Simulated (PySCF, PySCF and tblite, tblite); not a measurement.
# C₆H₆F₃NS: telling isomers apart by computed NMR

Aim: see whether computed shieldings tell isomers of C₆H₆F₃NS apart.

Programs: PySCF 2.14.0 with density-fitted response routines of our own, and tblite 0.8.0. All values are computed, except where a source is named. Atoms count from 0 throughout.

### Step 1. The starting structure

17 atoms, charge 0, multiplicity 1; geometry from: MMFF94s geometry. This is the first candidate.

Bonds of the start (Å): C0–C1 1.52, C0–H11 1.09, C0–H12 1.11, C0–H13 1.09, C1–C2 1.51, C1–H14 1.09, C1–H15 1.10, C2–N3 1.30, C2–S10 1.72, C4–C5 1.38, C4–H16 1.08, C5–C6 1.49, C5–S10 1.71, C6–F7 1.37, C6–F8 1.35, C6–F9 1.35, N3–C4 1.38.

### Step 2. GFN2-xTB relaxation, isomer A, conformer 1

Job settings and geometry (Å):

```
{"job": {"xc": "GFN2-xTB", "basis": "xTB", "kind": "relax"}, "charge": 0, "multiplicity": 1}
C     -2.829800     0.512900     0.422200
C     -2.089700    -0.193500    -0.697800
C     -0.618700    -0.329600    -0.364900
N     -0.112700    -1.296100     0.338000
C      1.251800    -1.132300     0.466900
C      1.763600    -0.020500    -0.175400
C      3.172100     0.446600    -0.244800
F      4.018700    -0.380300     0.436900
F      3.336700     1.675600     0.299900
F      3.626600     0.504700    -1.512700
S      0.496200     0.839800    -0.940000
H     -2.466100     1.531100     0.569700
H     -3.908600     0.580300     0.189000
H     -2.734700    -0.017800     1.372300
H     -2.234700     0.343200    -1.632900
H     -2.509600    -1.199800    -0.811300
H      1.831900    -1.852200     1.025700
```

Launch:

```bash
OMP_NUM_THREADS=1 python ens_run.py task.json out
```

This one command runs the whole study; its stages follow in the order run.

Log:

```text
step      E/eV     max force
  0    -987.20067    1.652
  1    -987.28265    0.411
  2    -987.29286    0.280
  3    -987.29803    0.206
  4    -987.30188    0.125
  5    -987.30396    0.104
  6    -987.30568    0.086
  7    -987.30654    0.078
  8    -987.30718    0.061
  9    -987.30772    0.057
 10    -987.30820    0.050
 11    -987.30855    0.051
 12    -987.30888    0.051
 13    -987.30927    0.051
 14    -987.30970    0.057
 15    -987.31011    0.044
 16    -987.31047    0.042
 17    -987.31081    0.040
 18    -987.31113    0.043
 19    -987.31141    0.038
 20    -987.31141    0.038
 21    -987.31153    0.031
 22    -987.31172    0.022
 23    -987.31177    0.022
 24    -987.31187    0.020
 25    -987.31193    0.020
 26    -987.31198    0.016
 27    -987.31202    0.017
 28    -987.31206    0.015
 29    -987.31210    0.015
 30    -987.31214    0.017
 31    -987.31219    0.019
 32    -987.31224    0.024
 33    -987.31230    0.026
 34    -987.31237    0.024
 35    -987.31245    0.028
 36    -987.31255    0.025
 37    -987.31268    0.030
 38    -987.31282    0.034
 39    -987.31295    0.032
 40    -987.31307    0.027
 41    -987.31315    0.020
 42    -987.31320    0.018
 43    -987.31323    0.015
 44    -987.31326    0.016
 45    -987.31330    0.020
 46    -987.31336    0.021
 47    -987.31340    0.019
 48    -987.31343    0.016
 49    -987.31346    0.015
 50    -987.31350    0.020
 51    -987.31356    0.021
 52    -987.31362    0.018
 53    -987.31367    0.020
 54    -987.31374    0.028
 55    -987.31381    0.035
 56    -987.31390    0.032
 57    -987.31396    0.019
 58    -987.31399    0.013
 59    -987.31402    0.017
 60    -987.31404    0.019
 61    -987.31407    0.016
 62    -987.31409    0.016
 63    -987.31412    0.016
 64    -987.31416    0.019
 65    -987.31421    0.021
 66    -987.31427    0.024
 67    -987.31436    0.031
 68    -987.31449    0.041
 69    -987.31469    0.051
 70    -987.31495    0.052
 71    -987.31524    0.043
 72    -987.31558    0.043
 73    -987.31599    0.063
 74    -987.31650    0.069
 75    -987.31693    0.044
 76    -987.31710    0.043
 77    -987.31672    0.095
 78    -987.31725    0.028
 79    -987.31730    0.027
 80    -987.31749    0.023
 81    -987.31755    0.016
 82    -987.31764    0.018
 83    -987.31771    0.020
 84    -987.31778    0.017
 85    -987.31783    0.020
 86    -987.31787    0.019
 87    -987.31790    0.017
 88    -987.31795    0.016
 89    -987.31800    0.018
 90    -987.31806    0.019
 91    -987.31811    0.015
 92    -987.31815    0.012
 93    -987.31818    0.011
 94    -987.31821    0.013
 95    -987.31823    0.012
 96    -987.31825    0.010
 97    -987.31826    0.009
 98    -987.31829    0.013
 99    -987.31833    0.014
100    -987.31837    0.012
101    -987.31839    0.009
102    -987.31841    0.009
103    -987.31843    0.009
104    -987.31844    0.009
105    -987.31845    0.009
106    -987.31847    0.009
107    -987.31848    0.010
108    -987.31851    0.011
109    -987.31854    0.012
110    -987.31857    0.012
111    -987.31860    0.012
112    -987.31862    0.015
113    -987.31866    0.012
114    -987.31873    0.020
115    -987.31880    0.020
116    -987.31886    0.019
117    -987.31891    0.014
118    -987.31893    0.014
119    -987.31894    0.009
120    -987.31895    0.007
121    -987.31896    0.005
122    -987.31897    0.006
123    -987.31897    0.006
124    -987.31898    0.006
125    -987.31899    0.006
126    -987.31900    0.007
127    -987.31901    0.012
128    -987.31902    0.014
129    -987.31905    0.016
130    -987.31908    0.016
131    -987.31913    0.017
132    -987.31920    0.022
133    -987.31928    0.027
134    -987.31937    0.030
135    -987.31948    0.029
136    -987.31962    0.033
137    -987.31954    0.090
138    -987.31982    0.017
139    -987.31987    0.014
140    -987.31993    0.025
141    -987.31996    0.017
142    -987.32002    0.011
143    -987.32005    0.011
144    -987.32007    0.013
145    -987.32010    0.012
146    -987.32013    0.011
147    -987.32015    0.016
148    -987.32016    0.012
149    -987.32017    0.010
150    -987.32019    0.006
151    -987.32019    0.005
152    -987.32020    0.006
153    -987.32021    0.006
154    -987.32021    0.004
```

Relaxing gained 0.120 eV and moved the atoms by 0.35 Å on average (rms).

### Step 3. Shieldings, isomer A, conformer 1: CAM-B3LYP/pcSseg-1 in dichloromethane

Job settings and geometry (Å):

```
{"job": {"xc": "CAM-B3LYP", "basis": "pcSseg-1", "solvent": "dichloromethane", "kind": "nmr", "pop": true}, "charge": 0, "multiplicity": 1}
C     -2.761825     0.707841     0.324056
C     -2.119520    -0.363262    -0.558648
C     -0.654954    -0.439448    -0.340372
N     -0.030695    -1.470421     0.105777
C      1.294341    -1.268295     0.225298
C      1.717863    -0.023818    -0.143384
C      3.104884     0.503212    -0.124522
F      3.975502    -0.414362     0.319703
F      3.245250     1.579640     0.670069
F      3.536629     0.882711    -1.340809
S      0.382748     0.939086    -0.666925
H     -2.346697     1.687250     0.096944
H     -3.834077     0.736163     0.151341
H     -2.585213     0.489203     1.374260
H     -2.315626    -0.131248    -1.608432
H     -2.540594    -1.343742    -0.333077
H      1.924986    -2.058481     0.589509
```

Log:

```text
coarse grid: 16184 points
cycle   1  E = -984.1746368585  dE =  2.307e+00  |g| = 1.017e+00  |ddm| = 4.024e+00
cycle   2  E = -984.1002564588  dE =  7.438e-02  |g| = 1.311e+00  |ddm| = 1.349e+00
cycle   3  E = -984.3637301714  dE = -2.635e-01  |g| = 7.934e-02  |ddm| = 7.374e-01
cycle   4  E = -984.3646303705  dE = -9.002e-04  |g| = 4.893e-02  |ddm| = 9.716e-02
cycle   5  E = -984.3651665428  dE = -5.362e-04  |g| = 1.274e-02  |ddm| = 5.331e-02
cycle   6  E = -984.3652025790  dE = -3.604e-05  |g| = 2.658e-03  |ddm| = 1.436e-02
cycle   7  E = -984.3652046404  dE = -2.061e-06  |g| = 7.406e-04  |ddm| = 4.549e-03
final grid: 157032 points
cycle   8  E = -984.4622939395  dE = -3.980e-05  |g| = 6.011e-03  |ddm| = 1.880e-02
cycle   9  E = -984.4622933976  dE =  5.419e-07  |g| = 6.602e-03  |ddm| = 8.454e-03
cycle  10  E = -984.4623004898  dE = -7.092e-06  |g| = 4.928e-04  |ddm| = 4.022e-03
cycle  11  E = -984.4623005308  dE = -4.105e-08  |g| = 2.255e-04  |ddm| = 5.307e-04
cycle  12  E = -984.4623005418  dE = -1.096e-08  |g| = 6.278e-05  |ddm| = 2.130e-04
cycle  13  E = -984.4623005426  dE = -8.470e-10  |g| = 1.769e-05  |ddm| = 6.343e-05
converged SCF energy = -984.4623005426

GIAO shielding tensors (ppm)
atom      isotropic    diamagn.    paramagn.     s11        s22        s33       span
  0 C      164.956     246.180     -81.224    146.919    165.042    182.907     35.988
  1 C      152.286     246.007     -93.721    135.569    145.740    175.549     39.980
  2 C      -11.799     263.975    -275.773    -69.389    -44.568     78.560    147.949
  3 N      -73.504     333.823    -407.327   -322.958    -98.847    201.291    524.249
  4 C       34.216     250.538    -216.322    -44.033     34.738    111.944    155.977
  5 C       44.863     273.663    -228.799    -32.736     56.162    111.164    143.900
  6 C       50.495     239.616    -189.121     47.185     49.771     54.528      7.344
  7 F      262.539     471.132    -208.592    179.221    249.626    358.771    179.550
  8 F      235.918     474.347    -238.428    153.546    223.049    331.160    177.614
  9 F      235.792     472.087    -236.295    153.177    223.056    331.144    177.967
 10 S      209.945    1060.679    -850.734    -58.255    315.290    372.799    431.053
 11 H       30.362      30.429      -0.067     25.277     30.756     35.053      9.775
 12 H       30.143      26.613       3.530     25.603     26.933     37.892     12.289
 13 H       30.333      29.968       0.365     26.632     28.789     35.578      8.946
 14 H       28.480      29.279      -0.799     24.713     27.171     33.556      8.843
 15 H       28.534      29.315      -0.781     23.391     28.040     34.170     10.779
 16 H       23.732      31.464      -7.731     19.572     23.113     28.512      8.939
```

Run time: 64 s. Hardware: 1 thread of Intel Xeon 6975P-C, shared host; peak memory 1.4 GiB.

Key values: HOMO -8.77 eV, LUMO -0.27 eV; dipole 3.40 D.

### Step 4. Averages, isomer A: properties at CAM-B3LYP/pcSseg-1 in dichloromethane

Job settings and geometry (Å):

```
{"job": {"study": "conf", "smiles": "CCc1ncc(C(F)(F)F)s1", "search": {"seed": 547, "n_embed": 60, "ff_keep": 14, "window": 2.5, "nmax": 2, "temps": [250, 298.15, 350], "t_ref": 298.15, "order": 0.0005}, "level": {"nmr": {"xc": "CAM-B3LYP", "basis": "pcSseg-1", "solvent": "dichloromethane"}}, "kind": "conf"}, "charge": 0, "multiplicity": 1}
C     -2.761825     0.707841     0.324056
C     -2.119520    -0.363262    -0.558648
C     -0.654954    -0.439448    -0.340372
N     -0.030695    -1.470421     0.105777
C      1.294341    -1.268295     0.225298
C      1.717863    -0.023818    -0.143384
C      3.104884     0.503212    -0.124522
F      3.975502    -0.414362     0.319703
F      3.245250     1.579640     0.670069
F      3.536629     0.882711    -1.340809
S      0.382748     0.939086    -0.666925
H     -2.346697     1.687250     0.096944
H     -3.834077     0.736163     0.151341
H     -2.585213     0.489203     1.374260
H     -2.315626    -0.131248    -1.608432
H     -2.540594    -1.343742    -0.333077
H      1.924986    -2.058481     0.589509
```

Log:

```text
conformer  sym    E(xTB)   E(DFT)   G(298.15 K)  weight  dipole/D
    1     C1      0.000    0.000    0.000   1.0000    3.403

mean shielding (ppm) by class
class atoms           250 K   298.15 K      350 K
  0 C  0            164.956    164.956    164.956
  1 C  1            152.286    152.286    152.286
  2 C  2            -11.799    -11.799    -11.799
  3 N  3            -73.504    -73.504    -73.504
  4 C  4             34.216     34.216     34.216
  5 C  5             44.863     44.863     44.863
  6 C  6             50.495     50.495     50.495
  7 F  7,8,9         244.75     244.75     244.75
  8 S  10           209.945    209.945    209.945
  9 H  11,12,13      30.279     30.279     30.279
 10 H  14,15         28.507     28.507     28.507
 11 H  16            23.732     23.732     23.732
```

The search (ETKDG, MMFF94s, GFN2-xTB) embedded 60 structures, kept 1 distinct ones after the force field and 1 after xTB; 1 was carried on (window 2.5 kcal/mol at the search's own energies). Energies: CAM-B3LYP/pcSseg-1 in dichloromethane with D3(BJ).

The conformers at 298 K:

| no. | group | mirror pair | ΔE xTB | ΔE DFT | ΔG | weight (%) | μ (D) | C0–C1–C2–S10 (°) | A, B, C (GHz) |
| --- | --- | --- | --- | --- | --- | --- | --- | --- | --- |
| 1 | C1 | yes | 0.00 | 0.00 | 0.00 | 100.0 | 3.40 | -61 | 2.34, 0.54, 0.49 |

Energies in kcal/mol. ΔG holds xTB vibrations and rotation, symmetry numbers and mirror pairs.

Shifts against references run at the same level (1H TMS 31.76, 13C TMS 185.9 ppm of shielding), by class of atoms, at 298 K:

| atoms | environment | average |
| --- | --- | --- |
| C2 | substituted aromatic carbon next to a ring nitrogen | 197.7 |
| C4 | aromatic CH next to a ring nitrogen | 151.7 |
| C5 | substituted aromatic carbon next to the ring sulfur | 141.0 |
| C6 | CF3 carbon | 135.4 |
| C1 | sp3 CH2 on an aromatic ring | 33.6 |
| C0 | methyl carbon | 20.9 |
| H16 | hydrogen on an aromatic CH next to a ring nitrogen | 8.03 |
| H14, H15 | hydrogen on an sp3 CH2 on an aromatic ring | 3.25 |
| H11, H12, H13 | hydrogen on a methyl carbon | 1.48 |
| N3 | pyridine-type nitrogen of an azole | -73.5 (σ) |
| F7, F8, F9 | fluorine of a CF3 group | 244.8 (σ) |
| S10 | aromatic ring sulfur | 210 (σ) |

Effective distances for nuclear Overhauser effects, ⟨r⁻⁶⟩^(−1/6) over all pairs of two classes (Å): H11···H14 2.61.

### Step 5. GFN2-xTB relaxation, isomer B, conformer 1

Job settings and geometry (Å):

```
{"job": {"xc": "GFN2-xTB", "basis": "xTB", "kind": "relax"}, "charge": 0, "multiplicity": 1}
C     -2.729800    -0.026900    -1.014700
C     -2.015500    -0.056200     0.311000
C     -0.536200    -0.312500     0.142700
N      0.337400     0.642700    -0.113800
C      1.620700     0.087300    -0.218500
C      2.799600     0.968700    -0.510400
F      3.000000     1.902800     0.459100
F      3.966800     0.258100    -0.586600
F      2.687600     1.634300    -1.683200
C      1.655100    -1.287000    -0.057100
S      0.088500    -1.902600     0.242400
H     -2.336900     0.755200    -1.663000
H     -3.807800     0.181400    -0.849600
H     -2.644700    -0.980100    -1.544700
H     -2.149400     0.908400     0.834100
H     -2.462300    -0.824200     0.977500
H      2.520000    -1.937600    -0.103100
```

Log:

```text
step      E/eV     max force
  0    -987.15252    2.219
  1    -987.29187    0.636
  2    -987.30898    0.359
  3    -987.31870    0.236
  4    -987.32515    0.206
  5    -987.33242    0.178
  6    -987.33713    0.137
  7    -987.33937    0.090
  8    -987.34026    0.075
  9    -987.34090    0.064
 10    -987.34151    0.067
 11    -987.34203    0.055
 12    -987.34241    0.045
 13    -987.34274    0.042
 14    -987.34310    0.046
 15    -987.34350    0.054
 16    -987.34396    0.060
 17    -987.34446    0.057
 18    -987.34497    0.047
 19    -987.34545    0.057
 20    -987.34588    0.058
 21    -987.34621    0.043
 22    -987.34643    0.029
 23    -987.34643    0.029
 24    -987.34651    0.027
 25    -987.34669    0.028
 26    -987.34676    0.026
 27    -987.34692    0.030
 28    -987.34703    0.031
 29    -987.34715    0.029
 30    -987.34724    0.022
 31    -987.34733    0.021
 32    -987.34740    0.021
 33    -987.34746    0.017
 34    -987.34752    0.020
 35    -987.34757    0.022
 36    -987.34763    0.021
 37    -987.34770    0.023
 38    -987.34778    0.023
 39    -987.34789    0.025
 40    -987.34803    0.027
 41    -987.34816    0.027
 42    -987.34828    0.025
 43    -987.34838    0.022
 44    -987.34847    0.021
 45    -987.34855    0.025
 46    -987.34862    0.024
 47    -987.34868    0.015
 48    -987.34872    0.014
 49    -987.34875    0.014
 50    -987.34877    0.010
 51    -987.34878    0.009
 52    -987.34880    0.007
 53    -987.34881    0.009
 54    -987.34882    0.009
 55    -987.34883    0.008
 56    -987.34884    0.009
 57    -987.34886    0.011
 58    -987.34888    0.012
 59    -987.34890    0.011
 60    -987.34893    0.013
 61    -987.34896    0.020
 62    -987.34901    0.025
 63    -987.34907    0.023
 64    -987.34915    0.021
 65    -987.34923    0.026
 66    -987.34934    0.032
 67    -987.34945    0.033
 68    -987.34957    0.028
 69    -987.34971    0.030
 70    -987.34987    0.038
 71    -987.35010    0.047
 72    -987.35036    0.044
 73    -987.35060    0.034
 74    -987.35079    0.032
 75    -987.35088    0.040
 76    -987.35106    0.035
 77    -987.35119    0.028
 78    -987.35140    0.027
 79    -987.35155    0.027
 80    -987.35176    0.026
 81    -987.35194    0.028
 82    -987.35211    0.030
 83    -987.35226    0.029
 84    -987.35244    0.031
 85    -987.35257    0.040
 86    -987.35279    0.036
 87    -987.35305    0.031
 88    -987.35338    0.036
 89    -987.35360    0.034
 90    -987.35378    0.026
 91    -987.35390    0.028
 92    -987.35395    0.025
 93    -987.35400    0.017
 94    -987.35403    0.016
 95    -987.35409    0.012
 96    -987.35413    0.014
 97    -987.35419    0.018
 98    -987.35426    0.023
 99    -987.35434    0.023
100    -987.35442    0.019
101    -987.35450    0.018
102    -987.35459    0.018
103    -987.35467    0.024
104    -987.35477    0.028
105    -987.35483    0.019
106    -987.35488    0.011
107    -987.35490    0.011
108    -987.35491    0.008
109    -987.35492    0.007
110    -987.35493    0.006
111    -987.35494    0.007
112    -987.35495    0.008
113    -987.35496    0.010
114    -987.35498    0.010
115    -987.35499    0.009
116    -987.35501    0.011
117    -987.35502    0.009
118    -987.35503    0.008
119    -987.35505    0.007
120    -987.35506    0.008
121    -987.35508    0.008
122    -987.35509    0.006
123    -987.35509    0.004
124    -987.35510    0.004
125    -987.35510    0.004
126    -987.35510    0.003
```

Relaxing gained 0.203 eV and moved the atoms by 0.36 Å on average (rms).

### Step 6. Shieldings, isomer B, conformer 1: CAM-B3LYP/pcSseg-1 in dichloromethane

Job settings and geometry (Å):

```
{"job": {"xc": "CAM-B3LYP", "basis": "pcSseg-1", "solvent": "dichloromethane", "kind": "nmr", "pop": false}, "charge": 0, "multiplicity": 1}
C     -2.815818    -0.258501    -0.936765
C     -1.959846     0.163452     0.257898
C     -0.531365    -0.169418     0.046204
N      0.422882     0.685753    -0.001862
C      1.625933     0.100631    -0.219958
C      2.847512     0.957085    -0.310059
F      3.019209     1.728788     0.770962
F      3.962281     0.216418    -0.433456
F      2.821268     1.780279    -1.369387
C      1.605045    -1.255953    -0.348978
S      0.001524    -1.830030    -0.186782
H     -2.479877     0.245480    -1.839506
H     -3.854927     0.004498    -0.759298
H     -2.750376    -1.333152    -1.092174
H     -2.029473     1.240525     0.413426
H     -2.317688    -0.344235     1.157138
H      2.426717    -1.919591    -0.525330
```

Log:

```text
coarse grid: 16184 points
cycle   1  E = -984.1837489138  dE =  2.300e+00  |g| = 1.002e+00  |ddm| = 3.985e+00
cycle   2  E = -984.1272803617  dE =  5.647e-02  |g| = 1.263e+00  |ddm| = 1.199e+00
cycle   3  E = -984.3666801333  dE = -2.394e-01  |g| = 6.061e-02  |ddm| = 6.174e-01
cycle   4  E = -984.3673106096  dE = -6.305e-04  |g| = 3.109e-02  |ddm| = 7.490e-02
cycle   5  E = -984.3675080103  dE = -1.974e-04  |g| = 7.264e-03  |ddm| = 2.957e-02
cycle   6  E = -984.3675207033  dE = -1.269e-05  |g| = 2.739e-03  |ddm| = 9.143e-03
cycle   7  E = -984.3675227282  dE = -2.025e-06  |g| = 1.045e-03  |ddm| = 3.513e-03
final grid: 157032 points
cycle   8  E = -984.4660802217  dE = -4.189e-05  |g| = 5.810e-03  |ddm| = 1.874e-02
cycle   9  E = -984.4660802097  dE =  1.197e-08  |g| = 6.157e-03  |ddm| = 7.819e-03
cycle  10  E = -984.4660862030  dE = -5.993e-06  |g| = 4.701e-04  |ddm| = 3.505e-03
cycle  11  E = -984.4660862370  dE = -3.397e-08  |g| = 2.078e-04  |ddm| = 4.607e-04
cycle  12  E = -984.4660862459  dE = -8.898e-09  |g| = 4.742e-05  |ddm| = 1.812e-04
cycle  13  E = -984.4660862463  dE = -4.691e-10  |g| = 1.436e-05  |ddm| = 4.634e-05
converged SCF energy = -984.4660862463

GIAO shielding tensors (ppm)
atom      isotropic    diamagn.    paramagn.     s11        s22        s33       span
  0 C      165.289     245.455     -80.166    148.201    164.551    183.115     34.914
  1 C      152.961     245.376     -92.415    136.625    146.862    175.397     38.772
  2 C       -6.649     264.226    -270.876    -60.313    -42.904     83.269    143.582
  3 N      -69.424     335.070    -404.494   -318.289    -94.390    204.407    522.696
  4 C       36.136     262.918    -226.782    -34.457     51.471     91.395    125.852
  5 C       52.592     240.117    -187.525     46.966     50.815     59.996     13.030
  6 F      252.105     473.625    -221.520    169.857    248.368    338.089    168.232
  7 F      263.487     469.925    -206.439    181.973    246.374    362.112    180.139
  8 F      247.958     473.196    -225.238    163.349    243.536    336.990    173.640
  9 C       44.982     260.941    -215.959    -47.832     39.353    143.425    191.258
 10 S      205.018    1058.683    -853.665    -35.541    297.914    352.682    388.224
 11 H       30.392      29.533       0.860     26.437     29.148     35.591      9.155
 12 H       30.185      26.518       3.666     25.678     26.973     37.902     12.224
 13 H       30.389      29.426       0.963     25.402     30.489     35.276      9.874
 14 H       28.578      30.596      -2.017     23.241     28.529     33.965     10.725
 15 H       28.563      29.591      -1.028     24.909     27.061     33.719      8.810
 16 H       23.731      31.997      -8.266     20.299     24.087     26.806      6.507
```

Run time: 58 s. Hardware: 1 thread of Intel Xeon 6975P-C, shared host; peak memory 1.4 GiB.

This run: HOMO -8.75 eV, LUMO 0.01 eV; dipole 5.00 D.

[end of part 1 of 4]
